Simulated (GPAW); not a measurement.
Runs of GPAW 26.7.0 on NiMoIrPdW. The structure is trigonal, space group P3m1 (No. 156). The conventional cell has a = 2.761 Å, b = 2.761 Å, c = 11.341 Å, α = 90.00°, β = 90.00°, γ = 120.00°. Ni (site symmetry 3m) has 3 W at 2.59 Å and 3 Pd at 2.68 Å and 6 Ni at 2.76 Å as nearest neighbours. Mo (site symmetry 3m) is surrounded by 3 Ir at 2.66 Å and 1 W at 2.66 Å and 6 Mo at 2.76 Å. Around Pd (site symmetry 3m) lie 3 Ni at 2.68 Å and 6 Pd at 2.76 Å and 3 Ir at 2.84 Å. Around Ir (site symmetry 3m) lie 3 Mo at 2.66 Å and 6 Ir at 2.76 Å and 3 Pd at 2.84 Å. W (site symmetry 3m) is surrounded by 3 Ni at 2.59 Å and 1 Mo at 2.66 Å and 6 W at 2.76 Å. The cell was built by a generator and needn't be a form met in nature.

| task | level | potentials or basis | cell | k mesh | ranks | optimizer | fmax | max steps | convergence | mesh quality | gap on the mesh (eV) | pressure (GPa) | moment (μB) | largest force (eV/Å) |
| --- | --- | --- | --- | --- | --- | --- | --- | --- | --- | --- | --- | --- | --- | --- |
| relaxation of cell and atoms | LDA | the program's PAW data sets (release 1.2.1) made for this functional, pw | relaxed | 8 × 8 × 2 | 8 | BFGS | 0.02 eV/Å | 60 | density=1e-05 forces=0.0001 | not flagged | none | -0.1 | 0.00 | 0.02 |
| single point | optB88-vdW | GPAW PAW data sets (gpaw-data 1.2.1), pw | as given | 6 × 6 × 2 | - | - | - | - | - | coarse | none | - | (b) | 0.27 |
| band structure | TPSS | GPAW PAW data sets (gpaw-data 1.2.1), pw | as given | 8 × 8 × 2 | 8 | - | - | - | - | not flagged | - | -5.5 | 0.00 | 0.38 |
| single point | vdW-DF | GPAW PAW data sets (gpaw-data 1.2.1), pw | as given | 6 × 6 × 2 | - | - | - | - | - | coarse | none | - | (a) | (c) |
| band structure | SCAN | GPAW PAW data sets (gpaw-data 1.2.1), pw | as given | 8 × 8 × 2 | 8 | - | - | - | - | not flagged | - | -8.9 | 0.22 | 0.19 |

Alike in all rows: spin collinear, ferromagnetic start; cutoff (eV) 600; smearing fermi-dirac 0.05 eV.

Question: Fill in the values left out.

Answer: (a) 0.54; (b) 0.44; (c) 0.43.

Caveats: some runs use coarse meshes; the stock nickel data set gives pressures a few GPa off other programs; the PAW data sets were made with another functional, which shifts forces and pressure a little (some runs); spin-orbit coupling is left out, which moves the levels of the heavy elements (some runs); each step starts from the last one's moments, so a moment once lost doesn't come back (some runs); the real-space grid changes only in steps as the cell moves (some runs).

A k mesh can miss the band edges, and the runs leave out spin-orbit coupling on Ir, Mo, Pd, W.

A gap of «none» marks a metal or a gap under the smearing width.

Runs at the PBE level aren't shown here.

Wall times with 5 atoms in the input: TPSS band structure, 3.1 min on 8 MPI ranks; SCAN band structure, 3.3 min on 8 MPI ranks; optB88-vdW single point, 3.8 min on one thread; vdW-DF single point, 4 min on one thread; LDA cell relaxation, 4.7 min on 8 MPI ranks. They ran on various AMD EPYC and Intel Xeon processors. The times give a sense of scale, and aren't a controlled comparison. The hosts were shared with other jobs.
